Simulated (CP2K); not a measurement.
# DFTB2 run of C3H5NZn (SMILES C=C[CH]1[NH][Zn]1)

Aim: the vertical ionisation energy of C3H5NZn at DFTB2, from 2 runs. 

Program for the calculation: CP2K 2026.2.

3 further runs of the same task are left out: 3 that didn't finish.

## Step 1: Starting point

C3H5NZn has 10 atoms, charge 0, and is taken as a singlet. As SMILES, `C=C[CH]1[NH][Zn]1`. Geometry: a rough force-field guess. This is one conformer, not always the lowest.

Bond lengths: C1–C2 1.278 Å, C2–C3 1.468 Å, C3–N4 1.517 Å, C3–Zn5 2.070 Å, N4–Zn5 1.923 Å, C1–H6 1.131 Å, C1–H7 1.086 Å, C2–H8 1.071 Å, C3–H9 1.082 Å, N4–H10 1.076 Å. Some angles: C1–C2–C3 120.2°, C2–C3–N4 112.2°, C2–C3–Zn5 171.9°, N4–C3–Zn5 62.6°, C3–N4–Zn5 72.9°, C3–Zn5–N4 44.5°, C1–C2–H8 122.2°, C3–C2–H8 117.6°, C2–C1–H6 123.1°, C2–C1–H7 121.9°.

## Step 2: Energy and forces at DFTB2

File molecule.xyz:

```xyz
10

C     -1.692500     0.084400     0.028600
C     -0.625000    -0.403500    -0.476800
C      0.668400     0.250500    -0.241500
N      1.623800    -0.632400     0.539000
Zn     2.458400     1.091900     0.369000
H     -1.714800     1.057400     0.604100
H     -2.669400    -0.349200    -0.163800
H     -0.629900    -1.297700    -1.067100
H      1.193900     0.497400    -1.154600
H      1.470300    -0.349900     1.566000
```

File mol.inp:

```
&GLOBAL
  PROJECT mol
  RUN_TYPE ENERGY_FORCE
  PRINT_LEVEL MEDIUM
&END GLOBAL
&FORCE_EVAL
  METHOD QS
  &DFT
    # Quickstep
    &QS
      METHOD DFTB
      EPS_DEFAULT 1.0E-10
      &DFTB
        SELF_CONSISTENT T
        &PARAMETER
          PARAM_FILE_PATH DFTB/scc
          PARAM_FILE_NAME scc_parameter
          UFF_FORCE_FIELD uff_table
        &END PARAMETER
      &END DFTB
    &END QS
    # no periodic images
    &POISSON
      PERIODIC NONE
      POISSON_SOLVER ANALYTIC
    &END POISSON
    # SCF settings
    &SCF
      SCF_GUESS ATOMIC
      EPS_SCF 1.0E-06
      MAX_SCF 30
      &OT
        MINIMIZER DIIS
        PRECONDITIONER FULL_ALL
      &END OT
      &OUTER_SCF
        EPS_SCF 1.0E-06
        MAX_SCF 5
      &END OUTER_SCF
    &END SCF
    # extra output
    &PRINT
      &MOMENTS
        PERIODIC F
        REFERENCE COM
        MAX_MOMENT 1
      &END MOMENTS
      &MO_CUBES
        NLUMO 1
        NHOMO -1
        WRITE_CUBE F
      &END MO_CUBES
      &HIRSHFELD OFF
      &END HIRSHFELD
    &END PRINT
  &END DFT
  # structure
  &SUBSYS
    # box in angstrom
    &CELL
      ABC 21.1 18.4 18.7
      PERIODIC NONE
    &END CELL
    &TOPOLOGY
      COORD_FILE_NAME molecule.xyz
      COORD_FILE_FORMAT XYZ
      &CENTER_COORDINATES
      &END CENTER_COORDINATES
    &END TOPOLOGY
  &END SUBSYS
  # extra output
  &PRINT
    &FORCES ON
    &END FORCES
  &END PRINT
&END FORCE_EVAL
```

The run is started by

```
$ OMP_NUM_THREADS=1 cp2k.psmp mol.inp > mol.out
```

Standard output:

```text
CP2K| version string:                                       CP2K version 2026.2
[...]
 GLOBAL| Method name                                                        CP2K
[...]
 GLOBAL| Run type                                                   ENERGY_FORCE
[...]
                             - Atoms:                                         10
[...]
                             - Spherical basis functions:                     30
[...]
 Number of electrons:                                                         34
[...]
     1 OT DIIS     0.15E+00    0.0     0.29307672       -10.7621714421 -1.08E+01
[...]
    12 OT DIIS     0.15E+00    0.0     0.00000006       -13.5104064748 -7.59E-11
  *** SCF run converged in    12 steps ***
[...]
 TB_DIPOLE| Moment [Debye]          0.38693938       1.90264873      -0.20180603
 TB_DIPOLE| Derivative [a.u.]       0.00000000       0.00000000       0.00000000
 *** WARNING in qs_scf_post_tb.F:608 :: Printing of MO cube files not ***
 *** implemented for TB methods.                                      ***
 ENERGY| Total FORCE_EVAL ( QS ) energy [hartree]            -13.510406474779360
 FORCES| Atomic forces [hartree/bohr]
 FORCES|   Atom     x               y               z               |f|
 FORCES|      1 -8.54535096E-02  4.98234014E-02  3.85990986E-02   1.06181750E-01
 FORCES|      2  5.89321994E-02  7.05048578E-03 -9.24514719E-03   6.00681798E-02
 FORCES|      3  4.68364856E-02 -5.76290130E-02  9.02757273E-03   7.48081319E-02
 FORCES|      4 -2.66065469E-02  4.62555521E-02  2.24735823E-02   5.79011774E-02
 FORCES|      5  2.50927802E-02  3.08794535E-02  4.30452756E-03   4.00214596E-02
 FORCES|      6  2.61318403E-03 -1.83121306E-02 -8.80715509E-03   2.04872848E-02
 FORCES|      7 -6.49530208E-03 -3.89212441E-03  1.09224993E-03   7.65052884E-03
 FORCES|      8  2.77291155E-03 -1.83754214E-02 -1.11589696E-02   2.16764331E-02
 FORCES|      9 -9.66447167E-03  3.62542058E-04 -2.39332117E-02   2.58134088E-02
 FORCES|     10 -8.02773060E-03 -3.61627455E-02 -2.23525475E-02   4.32645929E-02
 FORCES| Sum    -1.45716772E-16  1.17961196E-16  3.46944695E-17
 FORCES| Total atomic force                                       1.90661815E-16
[...]
```

Wall time 0.66 s (1 thread of Arm Neoverse V1, shared host).

## Step 3: The doublet cation

molecule.xyz is that of step 2.

File calc.inp:

```
&GLOBAL
   PROJECT calc
   RUN_TYPE ENERGY_FORCE
   PRINT_LEVEL MEDIUM
&END GLOBAL

&FORCE_EVAL
   METHOD Quickstep
   &DFT
      CHARGE 1
      MULTIPLICITY 2
      UNRESTRICTED_KOHN_SHAM T
      &QS
         METHOD DFTB
         EPS_DEFAULT 1.0E-10
         &DFTB
            SELF_CONSISTENT T
            &PARAMETER
               PARAM_FILE_PATH DFTB/scc
               PARAM_FILE_NAME scc_parameter
               UFF_FORCE_FIELD uff_table
            &END PARAMETER
         &END DFTB
      &END QS
      # isolated system
      &POISSON
         PERIODIC NONE
         POISSON_SOLVER ANALYTIC
      &END POISSON
      &SCF
         SCF_GUESS ATOMIC
         EPS_SCF 1.0E-06
         MAX_SCF 50
         &OT
            MINIMIZER DIIS
            PRECONDITIONER FULL_ALL
         &END OT
         &OUTER_SCF
            EPS_SCF 1.0E-06
            MAX_SCF 10
         &END OUTER_SCF
      &END SCF
      &PRINT
         &MOMENTS
            PERIODIC F
            REFERENCE COM
            MAX_MOMENT 1
         &END MOMENTS
         &MO_CUBES
            NLUMO 3
            NHOMO -1
            WRITE_CUBE F
         &END MO_CUBES
         &HIRSHFELD OFF
         &END HIRSHFELD
      &END PRINT
   &END DFT
   # structure
   &SUBSYS
      # vacuum box
      &CELL
         ABC 21.1 18.4 18.7
         PERIODIC NONE
      &END CELL
      &TOPOLOGY
         COORD_FILE_NAME molecule.xyz
         COORD_FILE_FORMAT XYZ
         &CENTER_COORDINATES
         &END CENTER_COORDINATES
      &END TOPOLOGY
   &END SUBSYS
   # extra output
   &PRINT
      &FORCES ON
      &END FORCES
   &END PRINT
&END FORCE_EVAL
```

The run is started by

```
$ OMP_NUM_THREADS=1 cp2k.psmp calc.inp > calc.out
```

Standard output:

```text
CP2K| version string:                                       CP2K version 2026.2
[...]
 GLOBAL| Method name                                                        CP2K
[...]
 GLOBAL| Run type                                                   ENERGY_FORCE
[...]
                             - Atoms:                                         10
[...]
                             - Spherical basis functions:                     30
[...]
 Number of electrons:                                                         17
[...]
     1 OT DIIS     0.15E+00    0.0     0.14613341       -10.6881471618 -1.07E+01
[...]
    11 OT DIIS     0.15E+00    0.0     0.00000032       -13.2507755443 -2.79E-10
  *** SCF run converged in    11 steps ***
[...]
 TB_DIPOLE| Moment [Debye]          1.13208686       1.88453451       0.22076879
 TB_DIPOLE| Derivative [a.u.]       0.00000000       0.00000000       0.00000000
 *** WARNING in qs_scf_post_tb.F:608 :: Printing of MO cube files not ***
 *** implemented for TB methods.                                      ***
 ENERGY| Total FORCE_EVAL ( QS ) energy [hartree]            -13.250775544283838
 FORCES| Atomic forces [hartree/bohr]
 FORCES|   Atom     x               y               z               |f|
 FORCES|      1 -8.84421088E-02  5.00204106E-02  3.87937619E-02   1.08761225E-01
 FORCES|      2  5.25989800E-02  1.27034861E-02 -5.37514236E-04   5.41139555E-02
 FORCES|      3  4.04761617E-02 -8.21255374E-02  4.97097310E-03   9.16931521E-02
 FORCES|      4 -1.24544696E-02  9.61760384E-02  1.31322616E-02   9.78641940E-02
 FORCES|      5  2.23332137E-02  2.63036480E-03  8.20202129E-03   2.39366750E-02
 FORCES|      6  2.54210152E-03 -1.89905773E-02 -8.87486255E-03   2.11155746E-02
 FORCES|      7 -4.52313316E-03 -4.08556259E-03  8.09105799E-04   6.14859394E-03
 FORCES|      8  6.05561751E-03 -1.78859256E-02 -1.33039737E-02   2.30991894E-02
 FORCES|      9 -4.89934412E-03  3.20584662E-03 -2.44558172E-02   2.51469287E-02
 FORCES|     10 -1.36870188E-02 -4.16485436E-02 -1.87359561E-02   4.76756932E-02
 FORCES| Sum    -1.28369537E-16  1.59594560E-16 -2.70616862E-16
 FORCES| Total atomic force                                       3.39385692E-16
[...]
```

Wall time 1.3 s (1 thread of Arm Neoverse V1, shared host).

## Step 4: Summary of results

At DFTB2:

| quantity | value |
| --- | --- |
| singlet C3H5NZn: total energy | -13.51041 Eh |
| singlet C3H5NZn: dipole moment (from atomic charges alone) | 1.95 D |
| singlet C3H5NZn: largest force on an atom | 5.460 eV/Å |
| doublet cation: total energy | -13.25078 Eh |
| doublet cation: largest force on an atom | 5.593 eV/Å |
| vertical ionisation energy (to the doublet cation) | 7.065 eV |

**Reading.** The vertical ionisation energy comes to 7.06 eV (682 kJ/mol). The largest force (singlet C3H5NZn) is 5.46 eV/Å: the shape isn't a stationary point for this species at this level. The dipole (singlet C3H5NZn) comes from point charges on the atoms alone, without atomic dipoles, so it is partial.
